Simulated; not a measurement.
# CaBiCl3: a trial structure relaxed, part 3 of 3

Aim: relax CaBiCl3 from this start, rhombohedral perovskite type (R-3c, No. 167), and see where it ends.

DFT PBE, scalar-relativistic, plane waves, PAW. The steps go on from the part before.

### Step 4. The relaxation

input.yaml reads:

```yaml
crystal:
  lattice:
    - [4.2126865851, 2.4321957339, 4.4437475848]
    - [-4.2126865851, 2.4321957339, 4.4437475848]
    - [0.0, -4.8643914678, 4.4437475848]
  atoms:
    - { symbol: Ca, position: [0.75, 0.75, 0.75] }
    - { symbol: Ca, position: [0.25, 0.25, 0.25] }
    - { symbol: Bi, position: [0.5, 0.5, 0.5] }
    - { symbol: Bi, position: [0.0, 0.0, 0.0] }
    - { symbol: Cl, position: [0.0793417331, 0.4206582669, 0.75] }
    - { symbol: Cl, position: [0.4206582669, 0.75, 0.0793417331] }
    - { symbol: Cl, position: [0.9206582669, 0.5793417331, 0.25] }
    - { symbol: Cl, position: [0.25, 0.9206582669, 0.5793417331] }
    - { symbol: Cl, position: [0.5793417331, 0.25, 0.9206582669] }
    - { symbol: Cl, position: [0.75, 0.0793417331, 0.4206582669] }
basis:
  ecutwfc: 420
kpoints:
  mp_grid: { grid: [6, 6, 6] }
hamiltonian:
  xc: pbe
scf:
  occupations: { method: gaussian, width: 0.1 }
output:
  forces: true
  stress: true
  eigenvalues: true
relax:
  adjacent_minimum: "off"
  f_tol: 0.01
  max_steps: 80
  cell: { stress_tol: 0.05 }
```

The run is started by

```console
$ dft run input.yaml --threads 1 --pin off --max-ram 2560MiB --backend cpu --events-out ev --progress --plain --runs-dir out
```

Standard output:

```text
Warning: RAYON_NUM_THREADS=1 ignored (pool sized by the plan → 1); use --threads N
Engine: dft, aarch64-unknown-linux-gnu
Pseudopotentials: kind: paw
Pseudopotential: Ca, paw, valence charge 10, recommended cutoff 420 eV (normal), Ca.paw
Pseudopotential: Bi, paw, valence charge 15, recommended cutoff 420 eV (normal), Bi.paw
Pseudopotential: Cl, paw, valence charge 7, recommended cutoff 420 eV (normal), Cl.paw
Functional definition: PBE
  parameter kappa = 0.804
  parameter beta = 0.06672455060314922
  exchange = pbe_x(kappa = kappa, mu = beta*pi^2/3)
  correlation = pbe_c(beta = beta)
Crystal: 10 atoms, lattice volume = 273.186 Å³
Basis set: ecut = 420 eV, 5301 PW (Γ), exchange–correlation on 90×90×90 points (8 copies of the dense FFT grid, shifted against one another)
Bands: 56, of which v1, the nominal top of the filled ones, is band 46 counted from 1 (45 counted from 0)
Symmetry: 12 space group operations
Space group: R-3c (ITA 167), of the structure as read, at distance tolerance 6.5e-5 Å
k-points: 32 of 216
Non-local potential: Ca, projectors of the file, l = 0: 3, l = 1: 2, l = 2: 2
Non-local potential: Bi, projectors of the file, l = 0: 2, l = 1: 2, l = 2: 2, l = 3: 2
Non-local potential: Cl, projectors of the file, l = 0: 2, l = 1: 2, l = 2: 2
PAW form: soft (Blöchl's): semilocal exchange-correlation on the pseudo side does not see the compensation charge
PAW one-centre angular grid: Ca, 110 points (default); XC on 64 Gauss nodes
PAW one-centre angular grid: Bi, 590 points (default); XC on 64 Gauss nodes
PAW one-centre angular grid: Cl, 110 points (default); XC on 64 Gauss nodes
Initial density: superposition of atomic densities (neutral atoms: chi_scale 0, normalization atom), corrected by the library's trained network
Initial wavefunctions: pseudopotential atomic-orbital guess
Functional: x = pbe(κ = 0.804, μ = 0.2195149727645171), c = pbe(β = 0.06672455060314922)
SCF iter   1: F=—  HF=-34916.377772 eV  |F-HF|=—  |Δ(HF+E_count)|=         —  Δρ=4.38e-3  dr2=6.66e-2  ethr=1.77e-3  ⟨swp⟩=9.8  Hψ=8332  notcnv=0
preconditioner: auto → Kerker (q_TF=auto, 2.276 Å⁻¹)  [metal: Δε(μ)=0.137 eV  Ē_g=9.330 eV  σ=0.100 eV  W_gap=0.50  n_scr=50 (ndim 8)  ℏωp=16.8 eV  f_vac=0.013  D(μ)=0.24/eV (n_scr^D=0)]
SCF iter   2: F=—  HF=-34916.370938 eV  |F-HF|=—  |Δ(HF+E_count)|=   6.83e-3  Δρ=2.55e-3  dr2=2.82e-2  ethr=7.24e-5  ⟨swp⟩=1.3  Hψ=2092  notcnv=0
preconditioner: auto → Resta (q_TF=auto, 2.276 Å⁻¹)  ε∞=4.3  [insulator: Δε(μ)=0.171 eV  Ē_g=9.311 eV  σ=0.100 eV  W_gap=0.58  n_scr=50 (ndim 8)  ℏωp=16.8 eV  f_vac=0.013  D(μ)=0.30/eV (n_scr^D=0)  ε∞_Penn≈4.3]
SCF iter   3: F=—  HF=-34916.364835 eV  |F-HF|=—  |Δ(HF+E_count)|=   6.10e-3  Δρ=6.27e-4  dr2=1.56e-3  ethr=3.07e-5  ⟨swp⟩=2.0  Hψ=2403  notcnv=0
SCF iter   4: F=—  HF=-34916.364812 eV  |F-HF|=—  |Δ(HF+E_count)|=   2.31e-5  Δρ=2.09e-4  dr2=1.39e-4  ethr=1.69e-6  ⟨swp⟩=2.0  Hψ=2850  notcnv=0
SCF iter   5: F=—  HF=-34916.364905 eV  |F-HF|=—  |Δ(HF+E_count)|=   9.28e-5  Δρ=4.98e-5  dr2=1.08e-5  ethr=1.51e-7  ⟨swp⟩=2.4  Hψ=2713  notcnv=0
SCF iter   6: F=—  HF=-34916.364819 eV  |F-HF|=—  |Δ(HF+E_count)|=   8.61e-5  Δρ=1.20e-5  dr2=6.42e-7  ethr=1.18e-8  ⟨swp⟩=2.0  Hψ=2444  notcnv=0
SCF iter   7: F=-34916.364819 eV  HF=-34916.364819 eV  |F-HF|=1.40e-8  |Δ(HF+E_count)|=   6.65e-7  Δρ=2.21e-6  dr2=2.51e-8  ethr=1.09e-10  ⟨swp⟩=11.5  Hψ=9146  notcnv=0
SCF 1 converged in 7 iterations: F = -34916.364819 eV  dr2 = 2.51e-8
relax step   1: F+E_penalty+E_count = -34916.36481930 eV  Δ(F+E_penalty+E_count) = +0.000e0 eV  max|allowed force component| = 1.422e-4 eV/Å  Δτ_max = 0.0000 Å  P = +0.061 GPa  Ω = 273.186 Å³  (7 SCF iters, dr2 threshold 1.00e-7 eV, accepted)
Crystal: 10 atoms, lattice volume = 273.550 Å³
Initial density: handed on by an earlier stage of this run
Initial wavefunctions: those handed on with the density
iter 1 solved again at ethr=9.01e-8 eV; its pass at ethr=3.10e-3 eV (dr2=8.29e-5 eV) is discarded
SCF iter   1: F=—  HF=-34916.365048 eV  |F-HF|=—  |Δ(HF+E_count)|=         —  Δρ=1.06e-4  dr2=6.36e-5  ethr=9.01e-8  ⟨swp⟩=3.7  Hψ=9271  notcnv=0
preconditioner: auto → Resta (q_TF=auto, 2.275 Å⁻¹)  ε∞=4.3  [insulator: Δε(μ)=0.172 eV  Ē_g=9.317 eV  σ=0.100 eV  W_gap=0.73  n_scr=50 (ndim 8)  ℏωp=16.8 eV  f_vac=0.018  D(μ)=0.45/eV (n_scr^D=0)  ε∞_Penn≈4.3]
SCF iter   2: F=—  HF=-34916.365022 eV  |F-HF|=—  |Δ(HF+E_count)|=   2.60e-5  Δρ=5.75e-5  dr2=1.66e-5  ethr=6.91e-8  ⟨swp⟩=2.8  Hψ=2947  notcnv=0
SCF iter   3: F=—  HF=-34916.364917 eV  |F-HF|=—  |Δ(HF+E_count)|=   1.05e-4  Δρ=1.45e-5  dr2=1.22e-6  ethr=1.81e-8  ⟨swp⟩=2.0  Hψ=2484  notcnv=0
SCF iter   4: F=—  HF=-34916.364917 eV  |F-HF|=—  |Δ(HF+E_count)|=   2.29e-8  Δρ=3.79e-6  dr2=5.91e-8  ethr=1.33e-9  ⟨swp⟩=2.1  Hψ=2559  notcnv=0
SCF iter   5: F=-34916.364917 eV  HF=-34916.364917 eV  |F-HF|=6.39e-9  |Δ(HF+E_count)|=   5.57e-8  Δρ=1.08e-6  dr2=4.46e-9  ethr=2.51e-11  ⟨swp⟩=5.9  Hψ=6818  notcnv=0
SCF 2 converged in 5 iterations: F = -34916.364917 eV  dr2 = 4.46e-9
relax step   2: F+E_penalty+E_count = -34916.36491690 eV  Δ(F+E_penalty+E_count) = -9.760e-5 eV  max|allowed force component| = 3.936e-3 eV/Å  Δτ_max = 0.0012 Å  P = -0.006 GPa  Ω = 273.550 Å³  energy of the carried Pulay correction = -2.767e-5 eV  (5 SCF iters, dr2 threshold 2.31e-8 eV, accepted)
Initial wavefunctions: pseudopotential atomic-orbital guess (no wavefunctions were taken with the density)
iter 1 solved again at ethr=1.38e-6 eV; its pass at ethr=3.10e-3 eV (dr2=1.27e-3 eV) is discarded
SCF iter   1: F=—  HF=-34916.365052 eV  |F-HF|=—  |Δ(HF+E_count)|=         —  Δρ=9.07e-6  dr2=1.86e-8  ethr=1.38e-6  ⟨swp⟩=3.0  Hψ=12445  notcnv=0
eigensolver tolerance schedule: the retry pair's looser diagonalisation over-reported the residual by 68466.15 of it (diagonalisation noise at an unbounded share of the residual, at the tolerance the schedule requests for it); recorded, not acted on — ethr = c·dr2/N_el stays at c = 1.0e-1
preconditioner: auto → Resta (q_TF=auto, 2.275 Å⁻¹)  ε∞=4.3  [insulator: Δε(μ)=0.172 eV  Ē_g=9.314 eV  σ=0.100 eV  W_gap=0.73  n_scr=50 (ndim 8)  ℏωp=16.8 eV  f_vac=0.018  D(μ)=0.45/eV (n_scr^D=0)  ε∞_Penn≈4.3]
SCF iter   2: F=—  HF=-34916.364948 eV  |F-HF|=—  |Δ(HF+E_count)|=   1.03e-4  Δρ=4.62e-6  dr2=6.84e-9  ethr=2.02e-11  ⟨swp⟩=4.0  Hψ=5651  notcnv=0
SCF iter   3: F=—  HF=-34916.364949 eV  |F-HF|=—  |Δ(HF+E_count)|=   1.04e-6  Δρ=2.36e-6  dr2=1.83e-9  ethr=7.43e-12  ⟨swp⟩=2.0  Hψ=2304  notcnv=0
SCF iter   4: F=—  HF=-34916.364950 eV  |F-HF|=—  |Δ(HF+E_count)|=   3.70e-7  Δρ=2.12e-7  dr2=1.45e-10  ethr=1.98e-12  ⟨swp⟩=2.0  Hψ=2621  notcnv=0
SCF iter   5: F=-34916.364950 eV  HF=-34916.364950 eV  |F-HF|=3.35e-10  |Δ(HF+E_count)|=  3.42e-10  Δρ=1.26e-7  dr2=3.04e-11  ethr=1.00e-12  ⟨swp⟩=6.8  Hψ=6989  notcnv=0
SCF 3 converged in 5 iterations: F = -34916.364950 eV  dr2 = 3.04e-11
relax step   3: F+E_penalty+E_count = -34916.36494973 eV  Δ(F+E_penalty+E_count) = -3.283e-5 eV  max|allowed force component| = 3.938e-3 eV/Å  Δτ_max = 0.0000 Å  P = -0.006 GPa  Ω = 273.550 Å³  stress off target by 1.27e-2 GPa  SCF on the basis re-selected at this cell (its energy is not comparable with the rows above)  (5 SCF iters)
basis re-selected at this cell: Δ(F+E_penalty+E_count) = -3.283e-5 eV, ΔP = -0.000 GPa vs the last step (what re-selecting the basis moved, of the pressure what is left beyond the Pulay correction that the steps carried, after the strain that the cell walked since its last selection, with what the two solves' SCF thresholds leave and, on support functions, any second-order correction that the steps lacked; it is no measure of the basis error at this ecutwfc). This SCF's stress stands 1.27e-2 GPa from its target on what of the cell is left free (relax.cell.stress_tol is 5.00e-2 GPa) and its largest allowed force component is 3.94e-3 eV/Å (relax.f_tol is 1.00e-2 eV/Å): within both
SCF converged after 5 iterations
Free energy (F): -34916.364950 eV
Harris-Foulkes:  -34916.364950 eV  (|F-HF|=3.35e-10)
Internal energy: -34916.362688 eV  (E = F + TS)
E sigma→0 (E₀):  -34916.363819 eV
Entropy (-TS):   -0.002261 eV (-0.226 meV/atom)
Fermi energy:    6.815323 eV
--- Per-component energies (eV) ---
  E_band       = -684.959414
  E_kinetic    = 2122.704534
  E_local      = -6193.081379  (includes V_loc(G=0)·N_el)
  E_nonlocal   = 1419.029679
  E_hartree    = 2005.153509
  E_xc         = -1220.015791
  E_vxc        = -1362.778826  (∫ρ·V_xc dr)
  E_paw        = -26997.326455  (= ΣΔE_a)
  E_vpaw       = -681.140277  (= ΣTr[D̂ρ^β])
  E_aug_tail   = -0.000324  (compensation charges beyond the density's cutoff)
  E_ewald      = -6052.826463
  E_smearing   = -0.002261  (= −TS)
  E_closure    = 0.000000  (closes the sum)
  Σ components = -34916.364950   (vs F -34916.364950, Δ=0.00e0)
--- Forces (eV/Å), atoms counted from 1 ---
  atom   1  Ca    -0.00000000     0.00000000    -0.00000000
  atom   2  Ca     0.00000000    -0.00000000     0.00000000
  atom   3  Bi    -0.00000000    -0.00000000     0.00000000
  atom   4  Bi    -0.00000000    -0.00000000     0.00000000
  atom   5  Cl     0.00393800     0.00000000    -0.00000000
  atom   6  Cl    -0.00196900    -0.00341041    -0.00000000
  atom   7  Cl    -0.00393800    -0.00000000     0.00000000
  atom   8  Cl     0.00196900    -0.00341041     0.00000000
  atom   9  Cl     0.00196900     0.00341041     0.00000000
  atom  10  Cl    -0.00196900     0.00341041     0.00000000
  max |Σ_I F_I| component: 2.08e-17 eV/Å
--- Stress (GPa, compression-positive) ---
       -0.012704      -0.000000       0.000000
       -0.000000      -0.012704      -0.000000
        0.000000      -0.000000       0.007337
  P = ⅓ Tr σ = -0.0060 GPa (-0.060 kbar)
--- Band table (eV; the first three rows and the last of 32) ---
  k-point 0: bands = ["-34.9590", "-34.9588", "-17.1989", "-17.1989", "-17.1966", "-17.1966", "-16.7853", "-16.7853", "-16.7834", "-16.7834", "-16.6737", "-16.6542", "-15.9884", "-15.9884", "-15.9832", "-15.9832", "-15.9205", "-15.8999", "-9.6522", "-9.0968", "-9.0968", "-9.0352", "-9.0352", "-8.7916", "-4.6552", "-4.0215", "0.8886", "0.8886", "1.3902", "1.7571", "1.7571", "1.9498", "1.9498", "2.1958", "2.2861", "2.5040", "2.5040", "2.9769", "3.2446", "3.3289", "3.3289", "3.5151", "3.5151", "3.7945", "5.5115", "6.8688", "6.9561", "6.9561", "8.4970", "8.4970", "9.3052", "9.8288", "9.8288", "10.1213", "10.1213", "10.2332"]
  k-point 1: bands = ["-34.9590", "-34.9588", "-17.1987", "-17.1987", "-17.1967", "-17.1967", "-16.7851", "-16.7851", "-16.7835", "-16.7835", "-16.6724", "-16.6556", "-15.9882", "-15.9881", "-15.9837", "-15.9836", "-15.9192", "-15.9013", "-9.6179", "-9.1430", "-9.0985", "-9.0351", "-9.0133", "-8.8066", "-4.6191", "-4.0711", "0.9400", "0.9619", "1.4153", "1.6776", "1.8452", "1.8560", "1.9356", "2.2887", "2.3054", "2.5276", "2.5286", "3.0130", "3.0572", "3.1548", "3.2965", "3.5693", "3.6649", "3.7363", "5.5877", "6.6965", "7.0033", "7.0580", "8.3597", "8.3666", "9.5134", "9.8130", "9.9068", "10.0827", "10.0887", "10.2277"]
  k-point 2: bands = ["-34.9589", "-34.9588", "-17.1983", "-17.1983", "-17.1972", "-17.1971", "-16.7848", "-16.7847", "-16.7838", "-16.7838", "-16.6688", "-16.6591", "-15.9876", "-15.9871", "-15.9849", "-15.9845", "-15.9156", "-15.9052", "-9.5230", "-9.2518", "-9.0922", "-9.0498", "-8.9637", "-8.8474", "-4.5159", "-4.2006", "1.0326", "1.1448", "1.5153", "1.5877", "1.7233", "1.7741", "2.0539", "2.3463", "2.3728", "2.5515", "2.7136", "2.7793", "2.9585", "3.0191", "3.2688", "3.5526", "3.6140", "3.7462", "5.7861", "6.3627", "7.1923", "7.3145", "8.0141", "8.0642", "9.7986", "9.8242", "10.0275", "10.0457", "10.0549", "10.3353"]
  k-point 31: bands = ["-34.9589", "-34.9589", "-17.1977", "-17.1977", "-17.1977", "-17.1977", "-16.7840", "-16.7840", "-16.7840", "-16.7840", "-16.6637", "-16.6637", "-15.9864", "-15.9864", "-15.9864", "-15.9864", "-15.9114", "-15.9114", "-9.2059", "-9.2059", "-9.0850", "-9.0850", "-9.0850", "-9.0850", "-4.4298", "-4.4298", "1.5534", "1.5534", "1.5534", "1.5534", "2.0475", "2.0475", "2.4396", "2.4396", "2.4396", "2.4396", "2.6095", "2.6095", "2.9668", "2.9668", "3.1254", "3.1254", "3.1254", "3.1254", "6.2577", "6.2577", "7.5074", "7.5074", "7.5074", "7.5074", "9.9525", "9.9525", "9.9525", "9.9525", "10.2659", "10.2659"]
--- Relaxed structure (2 steps of the walk, 2 accepted, 1 SCFs on fresh bases) ---
  F+E_penalty+E_count = -34916.36494973 eV   max|allowed force component| = 3.938e-3 eV/Å   (the final SCF, on the basis selected at the relaxed cell)
  cell:  # Å, volume = 273.5498 Å³
    - [4.2167564893226865, 2.4345454942175544, 4.441081537999695]
    - [-4.2167564893226865, 2.4345454942175544, 4.441081537999695]
    - [2.0858850482197528e-19, -4.869090988435109, 4.441081537999695]
  atoms:
    - { symbol: Ca, position: [0.7500000000000002, 0.7500000000000002, 0.7500000000000002] }
    - { symbol: Ca, position: [0.25, 0.25, 0.25] }
    - { symbol: Bi, position: [0.5, 0.5, 0.5] }
    - { symbol: Bi, position: [1.2868298538093052e-21, -1.2868298538093304e-21, -5.9843990230290064e-36] }
    - { symbol: Cl, position: [0.07920092184442118, 0.4207990781555789, 0.75] }
    - { symbol: Cl, position: [0.4207990781555789, 0.75, 0.07920092184442112] }
    - { symbol: Cl, position: [0.9207990781555788, 0.5792009218444212, 0.25000000000000006] }
    - { symbol: Cl, position: [0.25000000000000006, 0.9207990781555788, 0.5792009218444212] }
    - { symbol: Cl, position: [0.5792009218444212, 0.25, 0.9207990781555788] }
    - { symbol: Cl, position: [0.75, 0.07920092184442118, 0.4207990781555789] }
```

Wall time 1.8 min (1 thread of Arm Neoverse V1, shared host); peak memory 0.69 GiB.

The steps of the relaxation:

```csv
step,E - E(step 1) (eV/cell),largest force component (eV/Å),pressure (GPa),volume (Å³)
1,0.0000,0.0001,0.06,273.19
2,-0.0001,0.0039,-0.01,273.55
3,-0.0001,0.0039,-0.01,273.55
```

Step 1 is the start. Step 3 repeats the geometry before it on a plane-wave basis chosen anew for that cell, so its energy need not be comparable with the rows above.

Lengths and angles in the start's conventional setting:

|  | before | after | change |
| --- | --- | --- | --- |
| a (Å) | 8.425 | 8.434 | +0.1 % |
| b (Å) | 8.425 | 8.434 | +0.1 % |
| c (Å) | 13.331 | 13.323 | -0.1 % |
| volume (Å³/atom) | 27.32 | 27.35 | +0.1 % |
| shortest distance (Å) | 2.775 | 2.776 | +0.1 % |
| space group (0.01 Å) | R-3c | R-3c | same |

Forces and stress were held to the start's 12 operations: a distortion of lower symmetry was not tested.

### Step 5. Results

The summary covers parts 1 to 3. Changes of volume or cell count from the first structure of part 1.

Formation energies count from the elements, computed with the same settings in runs not shown here.

| quantity | value |
| --- | --- |
| cell (conventional) | a = 8.434 Å, b = 8.434 Å, c = 13.323 Å, α = 90.00°, β = 90.00°, γ = 120.00° |
| space group | R-3c (No. 167) |
| volume | 27.35 Å³/atom |
| gap on the mesh | none (metal) |
| formation energy from the elements | -1.288 eV/atom |

**Reading.** The space group stayed R-3c, and from the first guess the volume went from 21.82 to 27.35 Å³/atom. With -1.29 eV/atom it lies under the elements, which doesn't yet make it stable against other compounds of them. Spin-orbit coupling is left out for Bi.

Counted by bands, a gap of 0.06 to 0.09 eV stays open on the mesh in 2 runs that read as metallic: the smearing reaches across it.
